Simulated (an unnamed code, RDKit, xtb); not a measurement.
# C3H6AlNO: ranking a sample of isomers

A sample of isomers of C3H6AlNO is drawn. Aim: find which of them has the lowest free energy at 298.15 K, then its properties. The sample is small against all isomers, and the most stable one of this formula need not be in it.

The funnel: GFN2-xTB relaxations, single points with a density functional, relaxations at PBE-D3(BJ)/def2-SVP, harmonic vibrations (at GFN2-xTB), and a last energy at a higher level. All values are calculated.

2 further runs of the same task are left out: 2 set aside as unsound or not needed.

## Step 1: Possible bonding patterns

Isomers were taken from a list of plausible structures; this is a sample, not all of them. That gives 3 candidates.

| label | SMILES | spin |
| --- | --- | --- |
| c011 | N#C[CH2][AlH][CH2]O | singlet |
| c150 | [CH3][Al]([OH])[CH2]C#N | singlet |
| c983 | [CH3][Al]([C]#N)[CH2]O | singlet |

Candidates are built by distance geometry, with a force field where one applies, in up to four conformers (letters a to d).

## Step 2: Search with GFN2-xTB

All 10 starts are relaxed the same way. One of them, c011c (taken from a list of positional isomers, embedded by distance geometry and UFF), in full:

start.xyz reads:

```xyz
12
c011c
C     -0.642519     1.793921     0.108011
C      0.313117     1.384603     1.065120
C      2.588195     0.568928    -1.435970
Al     1.580901     0.088934     0.231388
N     -1.503363     2.103120    -0.634808
O      2.239290    -0.327160    -2.458960
H     -0.119891     0.929982     1.940094
H      0.939542     2.279517     1.349266
H      1.700162    -1.371983     0.856958
H      3.652967     0.489603    -1.208049
H      2.344893     1.655191    -1.724710
H      1.361576    -0.002399    -2.760892
```

On the command line:

```bash
$ xtb start.xyz --gfn 2 --opt
```

What it wrote, cut to the lines that bear on the results:

```text
* xtb version 6.7.1
[...]
          :  # basis functions                  36          :
[...]
          :  # electrons                        32          :
[...]
          :  Hamiltonian                  GFN2-xTB          :
[...]
          :  net charge                          0          :
          :  unpaired electrons                  0          :
[...]
   *** convergence criteria satisfied after 14 iterations ***
[...]
   *** GEOMETRY OPTIMIZATION CONVERGED AFTER 30 ITERATIONS ***
[...]
   *** convergence criteria satisfied after 3 iterations ***
[...]
         ::                     SUMMARY                     ::
         :::::::::::::::::::::::::::::::::::::::::::::::::::::
         :: total energy             -17.478349760791 Eh    ::
         :: gradient norm              0.000594394883 Eh/a0 ::
         :: HOMO-LUMO gap              4.853940156742 eV    ::
         ::.................................................::
         :: SCC energy               -17.717951443873 Eh    ::
         :: -> isotropic ES            0.052996439373 Eh    ::
         :: -> anisotropic ES          0.007495639844 Eh    ::
         :: -> anisotropic XC          0.015298766393 Eh    ::
         :: -> dispersion             -0.006810543418 Eh    ::
         :: repulsion energy           0.239601683081 Eh    ::
         :: add. restraining           0.000000000000 Eh    ::
         :: total charge              -0.000000000000 e     ::
         :::::::::::::::::::::::::::::::::::::::::::::::::::::
[...]
        16        2.0000           -0.3842131             -10.4550 (HOMO)
        17                         -0.2058341              -5.6010 (LUMO)
[...]
     #   Z          covCN         q      C6AA      α(0)
     1   6 C        2.011     0.119    28.106     8.562
     2   6 C        3.658    -0.163    23.990     7.030
     3   6 C        3.514    -0.085    23.654     7.183
     4  13 Al       3.402     0.355    93.668    19.722
     5   7 N        0.911    -0.297    27.658     7.606
     6   8 O        2.364    -0.319    19.283     5.931
     7   1 H        0.924     0.069     2.093     2.263
     8   1 H        0.924     0.074     2.044     2.236
     9   1 H        0.885    -0.144     7.401     4.258
    10   1 H        0.924     0.037     2.485     2.465
    11   1 H        0.924     0.046     2.373     2.409
    12   1 H        0.805     0.308     0.699     1.313
[...]
     #   Z sym  total        # sym  WBO       # sym  WBO       # sym  WBO
 ---------------------------------------------------------------------------
     1   6 C    3.948 --     5 N    2.757     2 C    1.083
     2   6 C    3.924 --     1 C    1.083     7 H    0.899     8 H    0.897
                             4 Al   0.853
     3   6 C    3.635 --    10 H    0.960    11 H    0.955     6 O    0.829
                             4 Al   0.800
     4  13 Al   3.515 --     9 H    0.871     2 C    0.853     3 C    0.800
                             6 O    0.659
     5   7 N    2.993 --     1 C    2.757
     6   8 O    2.397 --    12 H    0.870     3 C    0.829     4 Al   0.659
     7   1 H    0.994 --     2 C    0.899
     8   1 H    0.995 --     2 C    0.897
     9   1 H    0.979 --     4 Al   0.871
    10   1 H    0.998 --     3 C    0.960
[...]
molecular dipole:
                 x           y           z       tot (Debye)
 q only:        0.977      -0.344      -0.002
   full:        0.951      -0.423      -0.106       2.660
molecular quadrupole (traceless):
[...]
          | TOTAL ENERGY              -17.478349760791 Eh   |
          | GRADIENT NORM               0.000594394883 Eh/α |
          | HOMO-LUMO GAP               4.853940156742 eV   |
           -------------------------------------------------
[...]
```

## Step 3: Distinct minima at GFN2-xTB

10 of the 10 relaxations converged; 4 ended on a minimum already found. 6 distinct structures remain:

| label | start | SMILES after | spin | energy (kcal/mol) | note |
| --- | --- | --- | --- | --- | --- |
| c150b | drawn | [CH3][Al]([OH])[CH2]C#N | singlet | 0.0 |  |
| c150a | drawn | [CH3][Al]([OH])[CH2]C#N | singlet | 0.9 |  |
| c011c | drawn | [N][C][CH2][AlH]1[CH2][OH]1 ‡ | singlet | 43.7 | bonds changed |
| c011b | drawn | [N][C][CH2][AlH]1[CH2][OH]1 ‡ | singlet | 43.7 | bonds changed |
| c011a | drawn | [N][C][CH2][AlH]1[CH2][OH]1 ‡ | singlet | 44.0 | bonds changed |
| c983a | drawn | [CH3][Al]1([C][N])[CH2][OH]1 ‡ | singlet | 58.0 | bonds changed |

‡ marks the bonded skeleton alone, with all bonds drawn single: no Lewis structure was assigned that passes a check against the bond lengths.

## Step 4: Second filter: single points

A choice of the minima (the low ones first, few conformers of a pattern, up to a cap) and the lowest that fell apart get a single point at r2SCAN-D4/def2-SVP on the tight-binding geometry, and one at HF/STO-3G for comparison. The lowest singlets are also tried as triplets at the same geometry (label ending in t). The first, c150b:

input.yaml reads:

```yaml
crystal:
  periodic: [false, false, false]
  atoms:
    - symbol: C
      position_ang: [-1.769953, 0.194448, 0.141443]
    - symbol: C
      position_ang: [1.036971, 0.952697, 2.117868]
    - symbol: C
      position_ang: [0.572406, -0.203109, 2.806269]
    - symbol: Al
      position_ang: [-0.219469, 1.360001, 0.567255]
    - symbol: N
      position_ang: [0.176424, -1.136280, 3.344046]
    - symbol: O
      position_ang: [0.194168, 2.717779, -0.258125]
    - symbol: H
      position_ang: [-1.819996, -0.650004, 0.831224]
    - symbol: H
      position_ang: [-1.711230, -0.208655, -0.872862]
    - symbol: H
      position_ang: [-2.719282, 0.732067, 0.207882]
    - symbol: H
      position_ang: [0.403954, 3.494963, -0.755726]
    - symbol: H
      position_ang: [1.082866, 1.796879, 2.816744]
    - symbol: H
      position_ang: [2.055925, 0.770760, 1.754413]
basis:
  gaussian: {orbitals: def2-SVP}
hamiltonian: {xc: r2scan, dispersion: d4}
scf: {lower_state_search: "off"}
output: {orbitals: {seedname: orbitals}}
```

On the command line:

```bash
$ dft run input.yaml --threads 2 --pin off --max-ram 5220MiB --events-out events.jsonl --progress --plain --runs-dir runs
```

What it wrote, cut to the lines that bear on the results:

```text
Warning: RAYON_NUM_THREADS=2 ignored (pool sized by the plan → 2); use --threads N
Functional definition: r2SCAN
  name "r2SCAN"
[...]
1330 factors; their error is unknown
[...]
mean field -13332.31359816 eV, -489.9534877657 hartree, gradient 7.3e-6 eV, S^2 0.000000; 0 other end points of the search recorded, 0 dependent functions left out
reference -13332.31360961 eV, -489.9534881863 hartree; 26, 26 occupied and 92, 92 virtual orbitals, 1330 factors
Total energy: -13332.37435936 eV, -489.9557206986 hartree
Checks for a lower state left out: stability, starts, cluster_reference, orbital_swaps, neighbouring_geometries, increment
```

Wall time 1.5 s (2 threads of Intel Xeon 6975P-C (Granite Rapids), shared host).

Relative energies in kcal/mol, each column from its lowest structure that stays in one piece:

| label | SMILES | spin | GFN2-xTB | HF/STO-3G | r2SCAN-D4/def2-SVP |
| --- | --- | --- | --- | --- | --- |
| c150b | [CH3][Al]([OH])[CH2]C#N | singlet | 0.0 | 0.0 | 0.0 |
| c150a | [CH3][Al]([OH])[CH2]C#N | singlet | 0.9 | 0.2 | 0.1 |
| c011c | [N][C][CH2][AlH]1[CH2][OH]1 ‡ | singlet | 43.7 | 23.8 | 53.4 |
| c011b | [N][C][CH2][AlH]1[CH2][OH]1 ‡ | singlet | 43.7 | 24.0 | 53.9 |
| c150bt | [CH3][Al]([OH])[CH2]C#N | triplet | – | – | 121.5 |
| c011ct | [N][C][CH2][AlH]1[CH2][OH]1 ‡ | triplet | – | – | 184.8 |

‡ marks the bonded skeleton alone, with all bonds drawn single: no Lewis structure was assigned that passes a check against the bond lengths.

## Step 5: Refinement at PBE-D3(BJ)/def2-SVP

3 candidates are relaxed at PBE-D3(BJ)/def2-SVP (chosen among the lowest in one piece, one conformer a pattern, with other spins of them). The first, c150b:

input.yaml: that of step 4 with these lines changed.

```diff
@@ -11,3 +11,3 @@
       position_ang: [-0.219469, 1.360001, 0.567255]
-    - symbol: N
+    - symbol: "N"
       position_ang: [0.176424, -1.136280, 3.344046]
@@ -28,5 +28,13 @@
 basis:
-  gaussian: {orbitals: def2-SVP}
-hamiltonian: {xc: r2scan, dispersion: d4}
-scf: {lower_state_search: "off"}
-output: {orbitals: {seedname: orbitals}}
+  gaussian:
+    orbitals: def2-SVP
+magnetization:
+  spin_polarized: false
+  initial_magnetization: 0
+hamiltonian:
+  xc: pbe
+  dispersion: d3bj
+scf:
+  lower_state_search: "off"
+relax:
+  f_tol: 0.006
```

On the command line:

```bash
$ dft run input.yaml --threads 2 --pin off --max-ram 5220MiB --events-out events.jsonl --progress --plain --runs-dir runs
```

What it wrote, cut to the lines that bear on the results:

```text
Warning: RAYON_NUM_THREADS=2 ignored (pool sized by the plan → 2); use --threads N
[...]
Functional definition: PBE
  name "PBE"
[...]
1330 factors; their error is unknown
[...]
mean field -13324.81065659 eV, -489.6777597488 hartree, gradient 4.3e-6 eV, S^2 0.000000; 0 other end points of the search recorded, 0 dependent functions left out
[...]
reference -13324.81069675 eV, -489.6777612246 hartree; 26, 26 occupied and 92, 92 virtual orbitals, 1330 factors
relax step   1: F+E_penalty+E_count = -13325.04666377 eV  Δ(F+E_penalty+E_count) = +0.000e0 eV  max|allowed force component| = 2.768e0 eV/Å  Δτ_max = 0.0000 Å  (19 SCF iters, accepted)
[...]
relax step   5: F+E_penalty+E_count = -13325.18474277 eV  Δ(F+E_penalty+E_count) = -6.417e-4 eV  max|allowed force component| = 5.554e-2 eV/Å  Δτ_max = 0.0108 Å  (23 SCF iters, accepted)
[...]
Atom 3 at    -0.157977     1.361995     0.621895 Å, force    -0.000742     0.000384    -0.001523 eV/Å
Atom 4 at     0.162769    -1.232459     3.367178 Å, force     0.000503     0.001502    -0.001029 eV/Å
Atom 5 at     0.376643     2.792908    -0.171228 Å, force     0.000587     0.000027     0.000669 eV/Å
Atom 6 at    -1.815012    -0.580149     0.809091 Å, force    -0.000275    -0.000374     0.000056 eV/Å
Atom 7 at    -1.627654    -0.102860    -0.911505 Å, force     0.000018    -0.000235    -0.000097 eV/Å
Atom 8 at    -2.650847     0.875624     0.174140 Å, force     0.000002     0.000037    -0.000240 eV/Å
Atom 9 at    -0.057728     3.187383    -0.943295 Å, force    -0.000135    -0.000159    -0.000006 eV/Å
Atom 10 at     1.068542     1.793198     2.845045 Å, force     0.001014    -0.000718     0.000370 eV/Å
Atom 11 at     2.071102     0.783259     1.774107 Å, force     0.000151     0.000327     0.001331 eV/Å
Dipole moment:    -0.080191     0.639546    -0.683974 e Å
Checks for a lower state left out: stability, starts, cluster_reference, orbital_swaps, neighbouring_geometries, increment
```

It took 23 s on 2 threads of Intel Xeon 6975P-C (Granite Rapids), shared host.

Energy change by step (eV): 0.0000, -0.1230, -0.1358, -0.1374, -0.1381, -0.1439, -0.1515, -0.2055, -0.1351, -0.2313, -0.2443, -0.2496, -0.2500, -0.2501, -0.2501, -0.2501.

After the run. Bond lengths: C2–C3 1.447 Å, C1–Al4 1.953 Å, C2–Al4 1.994 Å, C3–N5 1.175 Å, Al4–O6 1.721 Å, C1–H7 1.109 Å, C1–H8 1.110 Å, C1–H9 1.111 Å, O6–H10 0.970 Å, C2–H11 1.112 Å, C2–H12 1.112 Å. Some angles: C2–C3–N5 176.2°, C3–C2–Al4 111.4°, C1–Al4–C2 123.4°, C1–Al4–O6 126.0°, C2–Al4–O6 110.6°, C3–C2–H11 110.7°, C3–C2–H12 110.7°, Al4–C2–H11 108.7°, Al4–C2–H12 108.7°, Al4–C1–H7 110.4°.

## Step 6: After refinement

| label | spin | r2SCAN-D4/def2-SVP (kcal/mol) | PBE-D3(BJ)/def2-SVP, relaxed (kcal/mol) | time |
| --- | --- | --- | --- | --- |
| c150b | singlet | 0.0 | 0.0 | 23 s |
| c011c | singlet | 53.4 | 45.1 | 21 s |
| c150bt | triplet | 121.5 | 71.8 | 92 s |

c150b: Bond lengths: C2–C3 1.447 Å, C1–Al4 1.953 Å, C2–Al4 1.994 Å, C3–N5 1.175 Å, Al4–O6 1.721 Å, C1–H7 1.109 Å, C1–H8 1.110 Å, C1–H9 1.111 Å, O6–H10 0.970 Å, C2–H11 1.112 Å, C2–H12 1.112 Å. Some angles: C2–C3–N5 176.2°, C3–C2–Al4 111.4°, C1–Al4–C2 123.4°, C1–Al4–O6 126.0°, C2–Al4–O6 110.6°, C3–C2–H11 110.7°, C3–C2–H12 110.7°, Al4–C2–H11 108.7°, Al4–C2–H12 108.7°, Al4–C1–H7 110.4°.

c011c: Bond lengths: C1–C2 1.437 Å, C2–Al4 2.041 Å, C3–Al4 1.951 Å, C1–N5 1.180 Å, Al4–O6 1.984 Å, C2–H7 1.109 Å, C2–H8 1.110 Å, Al4–H9 1.590 Å, C3–H10 1.105 Å, C3–H11 1.106 Å, O6–H12 0.996 Å. Some angles: C1–C2–Al4 102.1°, C2–C1–N5 169.5°, C2–Al4–C3 111.6°, C2–Al4–O6 102.9°, C3–Al4–O6 45.5°, C1–C2–H7 111.5°, C1–C2–H8 111.4°, Al4–C2–H7 111.7°, Al4–C2–H8 111.3°, C2–Al4–H9 120.4°.

c150bt: Bond lengths: C2–C3 1.410 Å, C1–Al4 2.065 Å, C2–Al4 2.287 Å, C3–N5 1.181 Å, Al4–O6 1.754 Å, C1–H7 1.106 Å, C1–H8 1.109 Å, C1–H9 1.106 Å, O6–H10 0.972 Å, C2–H11 1.104 Å, C2–H12 1.106 Å. Some angles: C2–C3–N5 177.3°, C3–C2–Al4 112.0°, C1–Al4–C2 88.8°, C1–Al4–O6 110.0°, C2–Al4–O6 96.1°, C3–C2–H11 116.9°, C3–C2–H12 116.0°, Al4–C2–H11 98.5°, Al4–C2–H12 94.5°, Al4–C1–H7 107.3°.

## Step 7: Vibrations and thermal terms

The lowest few in one piece go on as finalists. In this search the thermal terms come from GFN2-xTB at its own nearest minimum. The first, c150b:

start.xyz reads:

```xyz
12
c150b
C     -1.710487     0.286903     0.125016
C      1.036463     0.920927     2.156759
C      0.586969    -0.265181     2.853227
Al    -0.157977     1.361995     0.621895
N      0.162769    -1.232459     3.367178
O      0.376643     2.792908    -0.171228
H     -1.815012    -0.580149     0.809091
H     -1.627654    -0.102860    -0.911505
H     -2.650847     0.875624     0.174140
H     -0.057728     3.187383    -0.943295
H      1.068542     1.793198     2.845045
H      2.071102     0.783259     1.774107
```

On the command line:

```bash
$ xtb start.xyz --gfn 2 --ohess tight
```

What it wrote, cut to the lines that bear on the results:

```text
* xtb version 6.7.1
[...]
          :  # basis functions                  36          :
[...]
          :  # electrons                        32          :
[...]
          :  Hamiltonian                  GFN2-xTB          :
[...]
          :  net charge                          0          :
          :  unpaired electrons                  0          :
[...]
   *** convergence criteria satisfied after 13 iterations ***
[...]
   *** GEOMETRY OPTIMIZATION CONVERGED AFTER 18 ITERATIONS ***
[...]
   *** convergence criteria satisfied after 3 iterations ***
[...]
         ::                     SUMMARY                     ::
         :::::::::::::::::::::::::::::::::::::::::::::::::::::
         :: total energy             -17.548048024946 Eh    ::
         :: gradient norm              0.000418576685 Eh/a0 ::
         :: HOMO-LUMO gap              3.957479761297 eV    ::
         ::.................................................::
         :: SCC energy               -17.811562849627 Eh    ::
         :: -> isotropic ES            0.063385197308 Eh    ::
         :: -> anisotropic ES          0.004530049271 Eh    ::
         :: -> anisotropic XC          0.012980831623 Eh    ::
         :: -> dispersion             -0.005992828097 Eh    ::
         :: repulsion energy           0.263514824681 Eh    ::
         :: add. restraining           0.000000000000 Eh    ::
         :: total charge               0.000000000000 e     ::
         :::::::::::::::::::::::::::::::::::::::::::::::::::::
[...]
        16        2.0000           -0.3789529             -10.3118 (HOMO)
        17                         -0.2335182              -6.3544 (LUMO)
[...]
molecular dipole:
                 x           y           z       tot (Debye)
 q only:        0.028       1.123      -1.021
   full:        0.211       1.496      -1.197       4.898
molecular quadrupole (traceless):
[...]
          | TOTAL ENERGY              -17.548048024942 Eh   |
          | TOTAL ENTHALPY            -17.456546193931 Eh   |
          | TOTAL FREE ENERGY         -17.500991383241 Eh   |
          | GRADIENT NORM               0.000418746194 Eh/α |
[...]
```

## Step 8: Zero-point energy and free-energy terms

As xtb prints them, at 298.15 K, with its own treatment of low modes:

| label | SMILES | spin | lowest mode (cm⁻¹) | zero-point (kcal/mol) | G − E (kcal/mol) |
| --- | --- | --- | --- | --- | --- |
| c150b | [CH3][Al]([OH])[CH2]C#N | singlet | 31 | 51.0 | 29.5 |
| c011c | [N][C][CH2][AlH]1[CH2][OH]1 ‡ | singlet | 22 | 49.6 | 28.9 |
| c150bt | [CH3][Al]([OH])[CH2]C#N | triplet | 42 | 49.6 | 27.7 |

‡ marks the bonded skeleton alone, with all bonds drawn single: no Lewis structure was assigned that passes a check against the bond lengths.

## Step 9: The final energy

Each finalist gets a single point at CCSD(T)/def2-SVP.

c150b, CCSD(T)/def2-SVP:

input.yaml reads:

```yaml
crystal:
  periodic: [false, false, false]
  atoms:
    - symbol: C
      position_ang: [-1.710487, 0.286903, 0.125016]
    - symbol: C
      position_ang: [1.036463, 0.920927, 2.156759]
    - symbol: C
      position_ang: [0.586969, -0.265181, 2.853227]
    - symbol: Al
      position_ang: [-0.157977, 1.361995, 0.621895]
    - symbol: N
      position_ang: [0.162769, -1.232459, 3.367178]
    - symbol: O
      position_ang: [0.376643, 2.792908, -0.171228]
    - symbol: H
      position_ang: [-1.815012, -0.580149, 0.809091]
    - symbol: H
      position_ang: [-1.627654, -0.102860, -0.911505]
    - symbol: H
      position_ang: [-2.650847, 0.875624, 0.174140]
    - symbol: H
      position_ang: [-0.057728, 3.187383, -0.943295]
    - symbol: H
      position_ang: [1.068542, 1.793198, 2.845045]
    - symbol: H
      position_ang: [2.071102, 0.783259, 1.774107]
basis:
  gaussian: {orbitals: def2-SVP}
magnetization: {spin_polarized: false, initial_magnetization: 0}
correlation: {method: ccsd_t, frozen_orbitals: {H: 0, C: 1, "N": 1, Al: 5, O: 1}}
```

On the command line:

```bash
$ dft run input.yaml --threads 2 --pin off --max-ram 5220MiB --events-out events.jsonl --progress --plain --runs-dir runs
```

What it wrote, cut to the lines that bear on the results:

```text
Warning: RAYON_NUM_THREADS=2 ignored (pool sized by the plan → 2); use --threads N
Functional definition: HF
  name "HF"
[...]
1182 factors; integrals over basis functions are off by at most 1.1e-3 eV
[...]
mean field -13282.56893109 eV, -488.1254049691 hartree, gradient 2.4e-6 eV, S^2 0.000000; 0 other end points of the search recorded, 0 dependent functions left out
10 core orbitals not correlated: weight in the atoms' cores, before any rotation towards them, 1.000 or more for the frozen orbitals, at most 0.000 for the correlated occupied ones
reference -13282.56893109 eV, -488.1254049691 hartree; 16, 16 occupied and 92, 92 virtual orbitals, 1182 factors
second order -22.16280782 eV of doubles, -0.00000000 eV of singles
cycle   1  -22.46255902 eV  change   -3.0e-1 eV  update   1.2e-1
[...]
cycle   9  -23.26448756 eV  change    9.8e-6 eV  update   2.5e-5
perturbative correction -0.76429578 eV, -0.0280873517 hartree
Total energy: -13306.59771443 eV, -489.0084464695 hartree
```

It took 13 s on 2 threads of Intel Xeon 6975P-C (Granite Rapids), shared host; peak memory 0.67 GiB.

(Part 1 of 2 ends here.)
